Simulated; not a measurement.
# 12 HCl in a periodic box: molecular dynamics, part 3 of 3

The plan is to see how the packed molecules move, order and perhaps react. The start is relaxed first. Runs: 300 steps of 0.75 fs under a Langevin thermostat at 350 K; 400 steps of 0.75 fs at constant energy, with velocities drawn for 350 K. The molecules were packed at random to 0.913 g/cm³.

DFT PBE, plane waves, PAW, scalar-relativistic, no spin polarisation. The steps go on from the part before.

### 8 Run 2

400 steps of 0.75 fs at constant energy, with velocities drawn for 350 K, starting from the last frame of an earlier run, with new velocities. H is given a mass of 2.014 u.

File input.yaml:

```yaml
accuracy: low
crystal:
  lattice:
    - [9.266127, 0.0, 0.0]
    - [0.0, 9.266127, 0.0]
    - [0.0, 0.0, 9.266127]
  atoms:
    - { symbol: Cl, position: [-0.08346716, 0.70660928, 0.07629691] }
    - { symbol: H, position: [-0.0056876, 0.6196547, 0.00519145] }
    - { symbol: Cl, position: [0.15817208, 0.64231569, 0.7800456] }
    - { symbol: H, position: [0.12552962, 0.5701721, 0.67192555] }
    - { symbol: Cl, position: [0.44164465, 0.62445722, 0.03114213] }
    - { symbol: H, position: [0.38410235, 0.50122551, 0.02645853] }
    - { symbol: Cl, position: [0.44525307, 0.94803379, 0.57957455] }
    - { symbol: H, position: [0.38315162, 0.82689242, 0.53362354] }
    - { symbol: Cl, position: [0.12444662, 0.32138167, 0.11626121] }
    - { symbol: H, position: [0.09224324, 0.20533821, 0.04809865] }
    - { symbol: Cl, position: [0.51452299, 0.15626783, 1.07875241] }
    - { symbol: H, position: [0.60957162, 0.11052159, 0.97893239] }
    - { symbol: Cl, position: [0.92897277, 0.94135162, 0.46797639] }
    - { symbol: H, position: [0.99771916, 0.88376758, 0.36047349] }
    - { symbol: Cl, position: [0.69208564, 0.60350521, 0.54073987] }
    - { symbol: H, position: [0.77121536, 0.70738208, 0.4945957] }
    - { symbol: Cl, position: [0.22113226, 0.89522916, 0.07959188] }
    - { symbol: H, position: [0.33413686, 0.94829003, 0.01921588] }
    - { symbol: Cl, position: [0.19976093, 0.62840733, 0.37114863] }
    - { symbol: H, position: [0.3129698, 0.66481973, 0.29377484] }
    - { symbol: Cl, position: [0.87342201, 1.02902426, 0.8564554] }
    - { symbol: H, position: [0.89163199, 0.92501624, 0.9487042] }
    - { symbol: Cl, position: [0.99638924, 0.37103893, 0.57058382] }
    - { symbol: H, position: [0.8881419, 0.45637707, 0.57104166] }
basis:
  ecutwfc: 420.0
kpoints:
  mp_grid: { grid: [1, 1, 1] }
hamiltonian:
  xc: pbe
scf:
  occupations: { method: fermi_dirac, width: 0.02 }
  lower_state_search: "off"
md:
  timestep: 0.75
  n_steps: 400
  ensemble: nve
  temperature: 350.0
  initial_velocities: maxwell_boltzmann
  seed: 882391
  masses: [{ species: H, mass: 2.014 }]
```

Launch:

```console
dft run input.yaml --threads 1 --pin off --max-ram 3072MiB --backend cpu --events-out ev --progress --plain --runs-dir out
```

Output, shortened:

```text
Warning: md: disabling space-group detection — thermal motion breaks the input geometry's symmetry, so no spatial operation reduces the k-mesh or symmetrises the density; time reversal is kept, so that k and −k are solved as one point where they differ and the mesh holds both, and exact [...]
Warning: RAYON_NUM_THREADS=1 ignored (pool sized by the plan → 1); use --threads N
[...]
Pseudopotentials: kind: paw
Pseudopotential: Cl, paw, valence charge 7, recommended cutoff 420 eV (normal), Cl.paw
Pseudopotential: H, paw, valence charge 1, recommended cutoff 420 eV (normal), H.paw
[...]
md step     6: t =     4.50 fs  T =   348.3 K  F+E_penalty+E_count = -13155.41614062 eV  E_kin = 1.035531 eV  conserved = -13154.38060988 eV  (3 SCF iters)
[...]
md step     9: t =     6.75 fs  T =   343.0 K  F+E_penalty+E_count = -13155.40011289 eV  E_kin = 1.019783 eV  conserved = -13154.38032949 eV  (3 SCF iters)
[...]
md step    11: t =     8.25 fs  T =   315.5 K  F+E_penalty+E_count = -13155.31704947 eV  E_kin = 0.937947 eV  conserved = -13154.37910213 eV  (3 SCF iters)
md step    12: t =     9.00 fs  T =   303.0 K  F+E_penalty+E_count = -13155.27955749 eV  E_kin = 0.900776 eV  conserved = -13154.37878103 eV  (3 SCF iters)
```

### 9 More of the same log: dynamics from the last frame of the run before

The log, continued, shortened:

```text
md step    13: t =     9.75 fs  T =   294.0 K  F+E_penalty+E_count = -13155.25263209 eV  E_kin = 0.873998 eV  conserved = -13154.37863442 eV  (3 SCF iters)
[...]
md step    26: t =    19.50 fs  T =   281.5 K  F+E_penalty+E_count = -13155.21507370 eV  E_kin = 0.836887 eV  conserved = -13154.37818709 eV  (3 SCF iters)
[...]
  atom   4  H     -0.72338019    -0.30869519    -0.72797050
  atom   5  Cl     1.30268285     0.72971900     0.67657506
  atom   6  H     -1.43588840    -0.82835852    -0.71117188
  atom   7  Cl    -0.04837636     0.24358735     0.11506824
  atom   8  H      0.02935138    -0.28105586    -0.14421891
[...]
--- MD trajectory: 400 steps, t = 0.0 → 300.0 fs ---
  final state: T = 356.5 K   F+E_penalty+E_count = -13155.43967190 eV   E_kin = 1.059896 eV
  conserved energy: peak-to-peak 4.806e-3 eV (2.002e-4 eV/atom) over 300.0 fs
```

Run time: 18 min. Hardware: 1 thread of Arm Neoverse V1, shared host; peak memory 0.57 GiB.

### 10 The trajectory

One step in 16; energies are changes from step 0; msd is the mean square displacement from the start, the centre of mass held:

```
time (fs)  T (K)  potential energy change (meV/atom)  total energy change (meV/atom)  msd H (Å²)  msd Cl (Å²)
      0.0    350                                 0.0                            0.00       0.000        0.000
     12.0    294                                 7.0                            0.05       0.032        0.004
     24.0    308                                 5.2                           -0.01       0.098        0.014
     36.0    284                                 8.2                            0.07       0.183        0.029
     48.0    306                                 5.4                            0.01       0.307        0.048
     60.0    298                                 6.4                            0.00       0.429        0.071
     72.0    291                                 7.3                            0.03       0.501        0.096
     84.0    318                                 4.0                            0.04       0.575        0.122
     96.0    376                                -3.2                            0.00       0.623        0.150
    108.0    354                                -0.5                            0.02       0.694        0.180
    120.0    330                                 2.4                           -0.02       0.808        0.212
    132.0    318                                 4.0                            0.04       0.919        0.249
    144.0    384                                -4.3                           -0.05       1.049        0.291
    156.0    352                                -0.2                            0.08       1.176        0.339
    168.0    391                                -5.1                           -0.03       1.230        0.394
    180.0    368                                -2.2                           -0.01       1.283        0.454
    192.0    306                                 5.6                            0.08       1.380        0.516
    204.0    356                                -0.8                           -0.04       1.421        0.582
    216.0    318                                 4.1                            0.09       1.439        0.650
    228.0    366                                -2.0                           -0.01       1.584        0.718
    240.0    344                                 0.8                            0.04       1.739        0.788
    252.0    340                                 1.3                            0.04       1.862        0.863
    264.0    322                                 3.5                            0.04       2.144        0.941
    276.0    343                                 0.8                           -0.01       2.385        1.026
    288.0    355                                -0.6                            0.01       2.548        1.119
    300.0    357                                -0.8                            0.01       2.753        1.214
```

time (fs), T (K) and a bar:
```
      0.0        350 #################
     12.8        301 ######
     26.2        277 
     39.0        316 #########
     52.5        302 ######
     65.2        284 ##
     78.0        315 #########
     91.5        352 #################
    104.2        375 ######################
    117.8        323 ###########
    130.5        318 #########
    143.2        377 #######################
    156.8        347 ################
    169.5        408 ##############################
    182.2        316 #########
    195.8        368 #####################
    208.5        302 ######
    222.0        354 ##################
    234.8        344 ###############
    247.5        364 ####################
    261.0        323 ###########
    273.8        328 ############
    287.2        359 ###################
    300.0        357 ##################
```

Pair distribution over the second half of the run:

```
r (Å)  g Cl–Cl  g Cl–H  g H–H
 0.68     0.00    0.00   0.00
 0.84     0.00    0.00   0.00
 1.00     0.00    0.00   0.00
 1.16     0.00    2.79   0.00
 1.32     0.00   16.17   0.00
 1.48     0.00    0.49   0.00
 1.64     0.00    0.00   0.00
 1.80     0.00    0.00   0.00
 1.96     0.00    0.17   0.04
 2.12     0.00    1.11   0.36
 2.28     0.00    1.49   0.62
 2.44     0.00    0.58   0.99
 2.60     0.00    0.62   1.38
 2.76     0.00    0.42   1.24
 2.92     0.00    0.32   1.05
 3.08     0.00    0.25   0.91
 3.24     0.18    0.37   0.83
 3.40     1.28    0.64   0.97
 3.56     1.52    0.73   0.81
 3.72     1.43    0.70   0.67
 3.88     1.23    0.93   0.65
 4.04     1.70    0.93   0.57
 4.20     1.59    0.92   0.72
 4.36     1.99    1.04   1.00
 4.52     2.00    1.13   1.40
```

First peaks of g(r) (not always the tallest), and, where a minimum follows, the mean number of second-named atoms round a first-named one up to the next minimum:

```
 pair  peak (Å)  height  minimum (Å)  neighbours
Cl–Cl      3.56     1.5            -           -
 Cl–H      1.32    16.2         1.56         1.0
  H–H      2.68     1.4         3.16         1.4
```

### 11 Snapshots as a file

Extended XYZ, with forces in eV/Å:

```xyz
24
Lattice="9.266 0.000 0.000 0.000 9.266 0.000 0.000 0.000 9.266" Properties=species:S:1:pos:R:3:forces:R:3 pbc="T T T" time_fs=75.0 T=301 dE=0.1473
Cl   -0.633    6.571    0.461   -1.273    0.043    0.905
H     0.307    6.377   -0.373    0.976   -0.256   -0.723
Cl    1.626    5.817    7.356   -0.424   -0.325   -0.233
H     0.610    5.017    7.130    0.387    0.127   -0.201
Cl    4.098    5.801    0.270    0.630   -1.560   -0.213
H     4.462    4.521    0.002   -0.439    1.490    0.372
Cl    4.107    8.531    5.314    0.640    1.210    0.517
H     3.252    7.697    4.907   -0.667   -0.759   -0.471
Cl    1.118    2.898    1.015    0.013   -0.642   -0.422
H     1.154    1.773    0.320   -0.068    0.599    0.409
Cl    4.734    1.307   10.265   -0.768    0.615    0.801
H     5.679    0.924    9.528    0.929   -0.489   -0.761
Cl    8.769    8.629    4.335   -0.002   -0.161   -0.337
H     8.949    8.047    3.180   -0.016    0.147    0.336
Cl    5.962    5.823    5.182    0.541    0.329    0.113
H     6.445    7.038    5.360   -0.256   -0.653   -0.172
Cl    1.989    8.448    0.454   -0.012    0.264    0.133
H     2.907    9.269    0.876    0.179   -0.065   -0.101
Cl    2.377    5.978    3.642   -0.348   -0.180    0.502
H     2.649    5.838    2.400    0.267    0.023   -0.571
Cl    7.973    9.587    8.048   -0.222    0.820   -0.223
H     8.174    8.331    8.158    0.056   -0.626    0.251
Cl    9.011    3.486    5.041    0.344   -0.336    0.136
H     8.079    4.357    4.941   -0.469    0.384   -0.048
24
Lattice="9.266 0.000 0.000 0.000 9.266 0.000 0.000 0.000 9.266" Properties=species:S:1:pos:R:3:forces:R:3 pbc="T T T" time_fs=150.0 T=356 dE=-0.0176
Cl   -0.871    6.423    0.371   -0.535    0.523    0.984
H    -0.334    5.829   -0.607    0.597   -0.492   -0.929
Cl    1.623    5.466    7.136   -0.376   -0.439   -0.771
H     1.067    4.804    6.104    0.250    0.397    0.773
Cl    4.417    5.631    0.413   -1.414    1.309   -0.825
H     5.211    4.871    0.965    1.478   -1.365    0.877
Cl    3.973    8.780    5.369    0.082   -0.454   -0.216
H     3.814    7.663    4.664   -0.186    0.503    0.153
Cl    1.057    2.834    0.921   -0.091    0.362    0.137
H     1.169    1.543    0.802   -0.016   -0.061   -0.061
Cl    4.906    1.294   10.527    1.065   -0.572   -0.262
H     5.974    0.576   10.114   -1.013    0.743    0.192
Cl    8.844    8.457    4.231   -0.443    0.009    0.163
H    10.008    8.475    3.711    0.446   -0.018   -0.198
Cl    5.863    5.711    5.368    0.158   -0.586   -0.036
H     5.426    6.870    5.711   -0.008    0.530    0.164
Cl    2.005    8.931    0.299    0.413   -0.030   -0.034
H     3.099    9.685    0.394   -0.285   -0.382    0.012
Cl    2.790    5.952    3.647    0.069   -0.121   -0.353
H     3.447    5.712    2.527   -0.219    0.171    0.207
Cl    7.680    9.743    8.096    0.344   -0.459    0.612
H     8.369    8.934    8.893   -0.444    0.382   -0.604
Cl    8.706    3.629    4.904   -0.746    1.012    0.017
H     7.853    4.683    4.951    0.874   -0.964   -0.003
24
Lattice="9.266 0.000 0.000 0.000 9.266 0.000 0.000 0.000 9.266" Properties=species:S:1:pos:R:3:forces:R:3 pbc="T T T" time_fs=225.0 T=321 dE=0.0873
Cl   -1.114    6.249    0.291    1.710   -0.601   -0.653
H    -0.036    5.560   -0.254   -1.531    0.749    0.569
Cl    1.545    5.100    6.846    0.068   -0.030    0.107
H     0.791    4.377    6.035   -0.029    0.251    0.153
Cl    4.799    5.407    0.628    1.400    0.551   -0.165
H     6.106    5.839    0.572   -1.456   -0.702   -0.016
Cl    3.906    9.167    5.466   -0.218   -0.588   -0.408
H     3.456    8.143    4.757    0.235    0.390    0.316
Cl    0.872    3.085    0.970   -0.257    0.705    0.383
H     1.217    1.992    0.412    0.255   -0.682   -0.319
Cl    5.203    1.335   10.859   -0.685    0.066    1.206
H     5.667    1.183    9.698    0.620   -0.150   -1.147
Cl    8.941    8.312    4.062    0.321    0.050    0.155
H    10.125    8.388    4.601   -0.379   -0.038   -0.137
Cl    5.840    5.502    5.716   -0.234    1.384   -0.200
H     5.768    6.787    5.333    0.047   -1.166    0.362
Cl    2.128    9.047    0.087    0.636    0.059    0.235
H     3.321    9.322    0.605   -0.627   -0.010   -0.200
Cl    2.999    5.859    3.481    0.123    0.421   -0.107
H     3.776    6.230    2.481   -0.235   -0.300    0.212
Cl    7.383    9.914    8.168    0.141    0.562   -0.004
H     7.178    8.689    7.886   -0.068   -0.560   -0.104
Cl    8.497    3.785    4.773    0.654   -0.944   -0.435
H     7.641    4.721    4.956   -0.492    0.580    0.195
24
Lattice="9.266 0.000 0.000 0.000 9.266 0.000 0.000 0.000 9.266" Properties=species:S:1:pos:R:3:forces:R:3 pbc="T T T" time_fs=300.0 T=357 dE=-0.0192
Cl   -1.004    6.217    0.112   -0.161    0.473    0.015
H    -0.595    4.989    0.229    0.194   -0.187    0.055
Cl    1.539    4.856    6.778    0.778    0.288    0.775
H     0.643    4.561    5.932   -0.723   -0.309   -0.728
Cl    5.094    5.107    0.587    1.303    0.730    0.677
H     6.302    5.730    0.931   -1.436   -0.828   -0.711
Cl    3.834    9.401    5.490   -0.048    0.244    0.115
H     3.854    8.316    4.799    0.029   -0.281   -0.144
Cl    0.637    3.402    1.092    0.399   -0.735   -0.741
H     1.062    2.689    0.049   -0.315    0.520    0.758
Cl    5.345    1.322   11.234    0.526    0.082   -0.109
H     6.487    1.437   10.589   -0.615   -0.102    0.177
Cl    8.993    8.190    3.925   -0.018   -0.037    0.060
H     9.495    8.104    5.112   -0.002    0.024   -0.029
Cl    5.671    5.540    6.216   -0.147   -0.253    0.277
H     6.393    6.138    5.350    0.243    0.275   -0.316
Cl    2.376    9.080   -0.102   -0.545   -0.248   -0.600
H     3.115    9.557    0.809    0.559    0.299    0.598
Cl    3.070    5.995    3.459    0.235   -0.172   -0.259
H     3.879    5.458    2.561   -0.222    0.270    0.174
Cl    7.121    9.994    8.043   -0.674    0.124   -0.302
H     5.889   10.154    7.590    0.729   -0.163    0.251
Cl    8.387    3.678    4.397    0.511   -0.103   -0.419
H     7.366    3.773    5.154   -0.599    0.090    0.424
```

On run 2: The temperature starts at 350 K and averages 349 K in the second half, where it ranges from 296 to 419 K. The total energy strays from its start by at most 0.12 meV/atom, 0.3 % of the mean kinetic energy, which is good for a step of 0.75 fs. Over the second half H atoms stand 1.3 Å (root mean square) from where they began, and the farthest move is 3.1 Å.

### 12 Results

This closing draws on all 3 parts.

| quantity | value |
| --- | --- |
| relaxation of the start | 12 moves, 1.942 eV lower |
| run 1: length | 300 steps of 0.75 fs |
| run 1: temperature, first and last step | 335 and 386 K |
| run 1: temperature, second half | mean 342 K, from 269 to 485 K |
| run 1: potential energy, second half | +26 meV/atom from this run's first step |
| run 1: mean square displacement, second half | H 0.370, Cl 0.198 Å² |
| run 2: length | 400 steps of 0.75 fs |
| run 2: temperature, first and last step | 350 and 357 K |
| run 2: temperature, second half | mean 349 K, from 296 to 419 K |
| run 2: potential energy, second half | +0 meV/atom from this run's first step |
| run 2: largest change of the total energy | 0.12 meV/atom |
| run 2: mean square displacement, second half | H 1.7, Cl 0.719 Å² |

Mean temperatures of the second halves: 342 K, 349 K. In the last run: over the second half H atoms stand 1.3 Å (root mean square) from where they began, and the farthest move is 3.1 Å. Averages from a run of 300 fs with 24 atoms are rough. The nuclei move classically, without zero-point motion, which matters most for hydrogen. The settings are cheap ones for dynamics (low accuracy level or one k-point).
